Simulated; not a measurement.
Turn this script for the program through its Python package into the input file that the command-line program reads.

The script, `opt.py`:
```python
"""Geometry optimisation of C2H3FGeO."""

import warnings

import dft as az
import numpy as np
import pandas as pd

BASIS_SET = "def2-SVP"
XC = "PBE0"

GEOMETRY = """
F     1.28700    0.28910    2.29700
C     0.34840    0.61120    1.29920
C     0.24810   -0.16410    0.21920
O     0.86140   -1.37640   -0.51500
Ge   -0.47870   -0.50830   -1.34030
H    -0.29740    1.49050    1.38460
H    -1.90010   -0.99170   -1.05780
H     0.02340    0.59250   -2.34260
"""

warnings.simplefilter("ignore", az.DeckWarning)

c2h3fgeo = az.Crystal.molecule()
for line in GEOMETRY.strip().splitlines():
    symbol, *xyz = line.split()
    c2h3fgeo = c2h3fgeo.atom(symbol, [float(v) for v in xyz])

setup = (
    c2h3fgeo.calculation()
    .basis(gaussian=BASIS_SET)
    .functional(XC)
)
symbols = [site.symbol for site in c2h3fgeo.cartesian_sites]
start = np.array([site.position_ang for site in c2h3fgeo.cartesian_sites], dtype=float)
rep = setup.relax(force_tolerance=0.02).run(threads=1).report
end = np.array(rep["positions_ang"])

print(f"E = {rep['free_energy_ev']:.6f} eV = {rep['free_energy_ev'] / 27.211386246:.7f} Ha")
print("converged:", rep["converged"], " doubts:", rep["published_state_doubts"] or "none")

print("final positions (A) and the move of each atom")
for symbol, xyz, old in zip(symbols, end, start):
    print(f"{symbol:2s} {xyz[0]:10.5f} {xyz[1]:10.5f} {xyz[2]:10.5f}   {np.linalg.norm(xyz - old):7.4f}")

charges = rep["charge_distribution"]
table = pd.DataFrame({"atom": symbols, "mulliken": charges["mulliken_charges_e"], "lowdin": charges["lowdin_charges_e"]})
print(table.round(3).to_string())
print("dipole (e A):", np.round(charges["dipole_moment_e_ang"], 4) + 0.0)
with open("c2h3fgeo_opt.xyz", "w") as handle:
    handle.write(f"{len(symbols)}\nrelaxed C2H3FGeO\n")
    handle.writelines(f"{s:2s} {x:11.6f} {y:11.6f} {z:11.6f}\n" for s, (x, y, z) in zip(symbols, end))
```

Output of `python opt.py`:
```text
E = -63375.625342 eV = -2329.0112738 Ha
converged: True  doubts: none
final positions (A) and the move of each atom
F     1.35824    0.22225    2.31452    0.0992
C     0.44159    0.61324    1.42418    0.1559
C     0.22357   -0.03347    0.28244    0.1472
O     0.73195   -1.12825   -0.32939    0.3358
Ge   -0.62122   -0.31859   -1.35544    0.2378
H    -0.11545    1.50707    1.70921    0.3725
H    -1.85797   -1.20484   -1.45899    0.4562
H    -0.06860    0.28540   -2.64224    0.4388
  atom  mulliken  lowdin
0    F    -0.212   0.079
1    C     0.076  -0.102
2    C     0.174  -0.216
3    O    -0.438   0.048
4   Ge     0.419   0.253
5    H     0.043   0.002
6    H    -0.031  -0.032
7    H    -0.031  -0.032
dipole (e A): [-0.6078  0.2807 -0.5652]
```

`input.yaml`:
```yaml
crystal:
  periodic: [false, false, false]
  atoms:
    - { symbol: F, position_ang: [1.287, 0.2891, 2.297] }
    - { symbol: C, position_ang: [0.3484, 0.6112, 1.2992] }
    - { symbol: C, position_ang: [0.2481, -0.1641, 0.2192] }
    - { symbol: O, position_ang: [0.8614, -1.3764, -0.515] }
    - { symbol: Ge, position_ang: [-0.4787, -0.5083, -1.3403] }
    - { symbol: H, position_ang: [-0.2974, 1.4905, 1.3846] }
    - { symbol: H, position_ang: [-1.9001, -0.9917, -1.0578] }
    - { symbol: H, position_ang: [0.0234, 0.5925, -2.3426] }
basis:
  gaussian:
    orbitals: def2-SVP
hamiltonian:
  xc: pbe0
relax:
  f_tol: 0.02
```

Total energies depend on the basis set; only differences at equal settings carry meaning. The end point is the stationary point reached from this start; no frequency run checks that it is a minimum, and the basis set is modest. The Löwdin charges here are taken after orthogonalising the functions within each atom; they differ from plain Löwdin charges, and their signs can be unphysical. The whole script took 50 s on 1 thread of Arm Neoverse V1, with other jobs on the host, peak memory 0.35 GiB.

(Lines on the test bed's own set-up are left out of the output.)
